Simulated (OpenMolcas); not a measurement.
# [C2H2CuO6]2− ([Cu(ox)(OH)2]2-): a chain of runs

We compute a series of 9 runs (ROHF/ANO-RCC-MB, CASSCF(9,5)/ANO-RCC-VDZ, CASPT2(9,5)/ANO-RCC-VDZ, SC-NEVPT2(9,5)/ANO-RCC-VDZ, MC-PDFT[tLSDA](9,5)/ANO-RCC-VDZ, CASPT2[IPEA 0.15](9,5)/ANO-RCC-VDZ) of [C2H2CuO6]2− ([Cu(ox)(OH)2]2-). 

The results are computed with OpenMolcas 26.06.

### 1 The system as given

[C2H2CuO6]2− has 11 atoms, charge -2, and is taken as a doublet. As SMILES, `O=C1[O][Cu-2]([OH])([OH])[O]C1=O`. Geometry: a GFN2-xTB relaxation, a rough one for these elements and not checked as a minimum. This is one conformer, not always the lowest.

Bond lengths: Cu1–O2 2.001 Å, O2–C3 1.272 Å, C3–O4 1.236 Å, C3–C5 1.546 Å, C5–O6 1.236 Å, Cu1–O7 1.968 Å, C5–O7 1.272 Å, Cu1–O8 1.850 Å, Cu1–O10 1.863 Å, O8–H9 0.963 Å, O10–H11 0.962 Å. Some angles: Cu1–O2–C3 111.8°, O2–Cu1–O7 83.8°, O2–Cu1–O8 137.1°, O2–Cu1–O10 99.2°, O7–Cu1–O8 101.7°, O7–Cu1–O10 138.6°, O8–Cu1–O10 103.4°, O2–C3–O4 124.3°, O2–C3–C5 115.6°, O4–C3–C5 120.1°.

### 2 The energy at ROHF/ANO-RCC-MB (DKH2) (run 1)

Contents of step1.inp:

```
&GATEWAY
  COORD
  11
  bohr
  Cu    -1.47493124    -1.00098793    -0.21911374
  O      1.70243537    -0.56024710     1.78337234
  C      2.93568953     1.38121972     1.08440044
  O      5.01909369     1.99613660     1.94175028
  C      1.66787228     3.00256694    -0.98919604
  O      2.63089561     5.03226508    -1.63075806
  O     -0.33546418     2.08644661    -1.95170914
  O     -4.88259877    -0.35358666     0.21038321
  H     -5.77167712    -1.92816315    -0.00068030
  O     -1.36030045    -4.48847749    -0.69194212
  H     -0.13101471    -5.16717263     0.46349313
  BASIS=ANO-RCC-MB
  GROUP=NoSym

&SEWARD

&SCF
  UHF
  CHARGE=-2
  SPIN=2
  PRORBITALS=1 2

&RASSCF
  FILEORB=$Project.UnaOrb
  SPIN=2
  NACTEL=1 0 0
  INACTIVE=46
  RAS2=1
  OUTORBITALS=Canonical
  ORBLISTING=NoCore
```

Command:

```
$ export MOLCAS_MEM=1860
$ pymolcas step1.inp > step1.log
```

Standard output:

```text
--- Start Module: gateway ---
[...]
--- Stop Module: gateway /rc=_RC_ALL_IS_WELL_ ---
[...]
      Basis functions           60
[...]
--- Start Module: scf ---
[...]
       Convergence after  54 Iterations
[...]
::    Total SCF energy                              -2179.0601161938
[...]
      Total spin, S                                     0.5031710682
[...]
--- Stop Module: scf /rc=_RC_ALL_IS_WELL_ ---
[...]
--- Start Module: rasscf ---
[...]
      Number of active orbitals                  1
[...]
      Spin quantum number                      0.5
[...]
      Active orbitals                            1
[...]
      Number of CSFs                             1
[...]
      Number of root(s) required                 1
[...]
      Convergence after 12 iterations
[...]
      printout of CI-coefficients larger than  0.05 for root  1
      energy=   -2179.059731
      conf/sym  1     Coeff  Weight
             1  u   1.00000 1.00000
      Natural orbitals and occupation numbers for root  1
      sym 1:   1.000000
      ************************************************************************************************************************
      *                                                    Final results                                                     *
[...]
::    RASSCF root number  1 Total energy:  -2179.05973080
[...]
      Total electronic charge=   93.000000
      Total            charge=   -2.000000
[...]
      Dipole Moment (debye):
      Origin of the operator (angstrom)=    0.0024    0.1197   -0.0504
                   X= -1.2892E+00               Y= -2.5033E+00               Z=  2.8052E-01           Total=  2.8297E+00
      Center of Charge (angstrom)
[...]
--- Stop Module: rasscf /rc=_RC_ALL_IS_WELL_ ---
[...]
```

It took 24 s on 1 thread of Arm Neoverse V1, shared host; peak memory 0.4 GiB.

### 3 The vertical excitations at CASSCF(9,5)/ANO-RCC-VDZ (DKH2, RICD fitting, 5 states averaged) (run 2)

Contents of step2.inp:

```
* C2H2CuO6 CASSCF

&gateway
  coord
  11
  bohr
  Cu    -1.47493124    -1.00098793    -0.21911374
  O      1.70243537    -0.56024710     1.78337234
  C      2.93568953     1.38121972     1.08440044
  O      5.01909369     1.99613660     1.94175028
  C      1.66787228     3.00256694    -0.98919604
  O      2.63089561     5.03226508    -1.63075806
  O     -0.33546418     2.08644661    -1.95170914
  O     -4.88259877    -0.35358666     0.21038321
  H     -5.77167712    -1.92816315    -0.00068030
  O     -1.36030045    -4.48847749    -0.69194212
  H     -0.13101471    -5.16717263     0.46349313
  basis = ANO-RCC-MB
  group = NoSym

&seward

&rasscf
  fileorb = $CurrDir/step1.RasOrb
  alter = 4
  1 25 43
  1 26 44
  1 27 45
  1 28 46
  spin = 2
  nactel = 9 0 0
  inactive = 42
  ras2 = 5
  ciroot = 5 5 1
  orblisting = Nothing
>>> COPY $Project.RunFile RUNFIL1
>>> COPY $Project.RasOrb INPORB

&gateway
  coord
  11
  bohr
  Cu    -1.47493124    -1.00098793    -0.21911374
  O      1.70243537    -0.56024710     1.78337234
  C      2.93568953     1.38121972     1.08440044
  O      5.01909369     1.99613660     1.94175028
  C      1.66787228     3.00256694    -0.98919604
  O      2.63089561     5.03226508    -1.63075806
  O     -0.33546418     2.08644661    -1.95170914
  O     -4.88259877    -0.35358666     0.21038321
  H     -5.77167712    -1.92816315    -0.00068030
  O     -1.36030045    -4.48847749    -0.69194212
  H     -0.13101471    -5.16717263     0.46349313
  basis = ANO-RCC-VDZ
  group = NoSym
  ricd

&seward
>>> COPY $Project.RunFile RUNFIL2

&expbas

&rasscf
  fileorb = $Project.ExpOrb
  spin = 2
  nactel = 9 0 0
  inactive = 42
  ras2 = 5
  ciroot = 5 5 1
  orblisting = NoCore
```

Command:

```
$ export MOLCAS_MEM=1860
$ pymolcas step2.inp > step2.log
```

Standard output:

```text
--- Start Module: gateway ---
[...]
      Basis functions           60
[...]
      Number of active orbitals                  5
[...]
      Spin quantum number                      0.5
[...]
      Active orbitals                            5
[...]
      Number of CSFs                             5
[...]
      Number of root(s) required                 5
[...]
      Convergence after 17 iterations
[...]
      Natural orbitals and occupation numbers for root  1
      sym 1:   2.000000   2.000000   2.000000   1.000000   2.000000
      Natural orbitals and occupation numbers for root  2
      sym 1:   1.000000   2.000000   2.000000   2.000000   2.000000
      Natural orbitals and occupation numbers for root  3
      sym 1:   2.000000   1.000000   2.000000   2.000000   2.000000
[...]
::    RASSCF root number  1 Total energy:  -2179.05905394
::    RASSCF root number  2 Total energy:  -2179.02251135
[...]
      Basis functions          103
[...]
--- Start Module: expbas ---
[...]
      Convergence after 15 iterations
[...]
      Natural orbitals and occupation numbers for root  2
      sym 1:   1.000000   2.000000   2.000000   2.000000   2.000000
      Natural orbitals and occupation numbers for root  3
      sym 1:   2.000000   1.000000   2.000000   2.000000   2.000000
      Natural orbitals and occupation numbers for root  4
      sym 1:   2.000000   2.000000   1.000000   2.000000   2.000000
      Natural orbitals and occupation numbers for root  5
      sym 1:   2.000000   2.000000   2.000000   2.000000   1.000000
[...]
::    RASSCF root number  2 Total energy:  -2179.55551961
::    RASSCF root number  3 Total energy:  -2179.54976369
::    RASSCF root number  4 Total energy:  -2179.54402206
::    RASSCF root number  5 Total energy:  -2179.53912964
[...]
      Total electronic charge=   93.000000
      Total            charge=   -2.000000
[...]
```

Wall time 34 s (1 thread of Arm Neoverse V1, shared host); peak memory 0.4 GiB.

The roots found:

```
excited state  energy (eV)
            1        0.764
            2        0.920
            3        1.076
            4        1.210
```

Runs 3 to 8 aren't shown in full; the table further down has their settings and results.

### 4 The vertical excitations at CASPT2[IPEA 0.15](9,5)/ANO-RCC-VDZ (DKH2, RICD fitting, casscf thresholds set, ipea shift 0.15 Eh, pt2 variant SS, 5 states averaged) (run 9)

Contents of step9.inp:

```
* C2H2CuO6 CASPT2
>>> EXPORT MOLCAS_PRINT=2

&gateway
  coord
  11
  bohr
  Cu    -1.47493124    -1.00098793    -0.21911374
  O      1.70243537    -0.56024710     1.78337234
  C      2.93568953     1.38121972     1.08440044
  O      5.01909369     1.99613660     1.94175028
  C      1.66787228     3.00256694    -0.98919604
  O      2.63089561     5.03226508    -1.63075806
  O     -0.33546418     2.08644661    -1.95170914
  O     -4.88259877    -0.35358666     0.21038321
  H     -5.77167712    -1.92816315    -0.00068030
  O     -1.36030045    -4.48847749    -0.69194212
  H     -0.13101471    -5.16717263     0.46349313
  basis=ANO-RCC-VDZ
  group=NoSym
  ricd

&seward

&rasscf
  fileorb=$CurrDir/step2.RasOrb
  spin=2
  nactel=9 0 0
  inactive=42
  ras2=5
  ciroot=5 5 1
  thrs=1e-06 0.01 0.001
  orblisting=NoCore

&caspt2
  multistate=all
  nomultistate
  ipea=0.15
  sig2=0.3
```

Command:

```
$ export MOLCAS_MEM=1860
$ pymolcas step9.inp > step9.log
```

Standard output:

```text
--- Start Module: gateway ---
[...]
--- Stop Module: gateway /rc=_RC_ALL_IS_WELL_ ---
[...]
      Basis functions          103
[...]
--- Start Module: rasscf ---
[...]
      Number of active orbitals                  5
[...]
      Spin quantum number                      0.5
[...]
      Active orbitals                            5
[...]
      Number of CSFs                             5
[...]
      Number of root(s) required                 5
[...]
      Convergence after  4 iterations
[...]
      Natural orbitals and occupation numbers for root  1
      sym 1:   2.000000   2.000000   2.000000   1.000000   2.000000
      Natural orbitals and occupation numbers for root  2
      sym 1:   2.000000   1.000000   2.000000   2.000000   2.000000
      Natural orbitals and occupation numbers for root  3
      sym 1:   1.000000   2.000000   2.000000   2.000000   2.000000
      Natural orbitals and occupation numbers for root  4
      sym 1:   2.000000   2.000000   1.000000   2.000000   2.000000
      Natural orbitals and occupation numbers for root  5
      sym 1:   1.000000   2.000000   2.000000   2.000000   2.000000
      ************************************************************************************************************************
      *                                                    Final results                                                     *
[...]
::    RASSCF root number  1 Total energy:  -2179.58357988
::    RASSCF root number  2 Total energy:  -2179.55551959
[...]
      Total electronic charge=   93.000000
      Total            charge=   -2.000000
[...]
--- Stop Module: rasscf /rc=_RC_ALL_IS_WELL_ ---
[...]
::    CASPT2 Root  2     Total energy:  -2180.87735950
::    CASPT2 Root  3     Total energy:  -2180.87176696
::    CASPT2 Root  4     Total energy:  -2180.86154102
::    CASPT2 Root  5     Total energy:  -2180.85597287
[...]
```

It took 29 s on 1 thread of Arm Neoverse V1, shared host; peak memory 0.16 GiB.

The roots found:

```
excited state  energy (eV)
            1        1.060
            2        1.212
            3        1.490
            4        1.642
```

### 5 Overview of the runs

```
run                                                                                                                                  level  integral approximation       task   energy (Eh)  wall time
  1                                                                                                                 ROHF/ANO-RCC-MB (DKH2)                    none     energy  -2179.059731       24 s
  2                                                                        CASSCF(9,5)/ANO-RCC-VDZ (DKH2, RICD fitting, 5 states averaged)                    RICD    excited  -2179.583580       34 s
  3                                                      CASSCF(9,5)/ANO-RCC-VDZ (DKH2, RICD fitting, multiplet size 2, 5 states averaged)                    RICD  magnetism  -2179.583580       12 s
  4                  CASPT2(9,5)/ANO-RCC-VDZ (DKH2, RICD fitting, ipea shift 0.25 Eh, multiplet size 2, pt2 variant MS, 5 states averaged)                    RICD  magnetism  -2180.915447       27 s
  5                                           SC-NEVPT2(9,5)/ANO-RCC-VDZ (DKH2, RICD fitting, pt2 variant QD-SC-NEVPT2, 5 states averaged)                    RICD    excited  -2180.878978       19 s
  6                                                                MC-PDFT[tLSDA](9,5)/ANO-RCC-VDZ (DKH2, RICD fitting, 5 states averaged)                    RICD    excited  -2179.027131       17 s
  7                                                       CASPT2(9,5)/ANO-RCC-VDZ (DKH2, RICD fitting, ipea shift 0.25 Eh, pt2 variant SS)                    RICD     energy  -2180.915143       15 s
  8                                                                 SC-NEVPT2(9,5)/ANO-RCC-VDZ (DKH2, RICD fitting, pt2 variant SC-NEVPT2)                    RICD     energy  -2180.878637       13 s
  9  CASPT2[IPEA 0.15](9,5)/ANO-RCC-VDZ (DKH2, RICD fitting, casscf thresholds set, ipea shift 0.15 Eh, pt2 variant SS, 5 states averaged)                    RICD    excited  -2180.916313       29 s
```

### 6 What came out

| quantity | value |
| --- | --- |
| run 9, CASPT2[IPEA 0.15](9,5)/ANO-RCC-VDZ: energy of the lowest of 5 roots | -2180.91631 Eh |
| run 9, CASPT2[IPEA 0.15](9,5)/ANO-RCC-VDZ: lowest excitation energy within this active space | 1.06 eV |

In run 1 the basis is minimal, so the values are rough. All runs together took 3.2 min, the longest 34 s.

A small anion of this charge may not be bound in the gas phase; the finite basis can hold electrons that would leave.
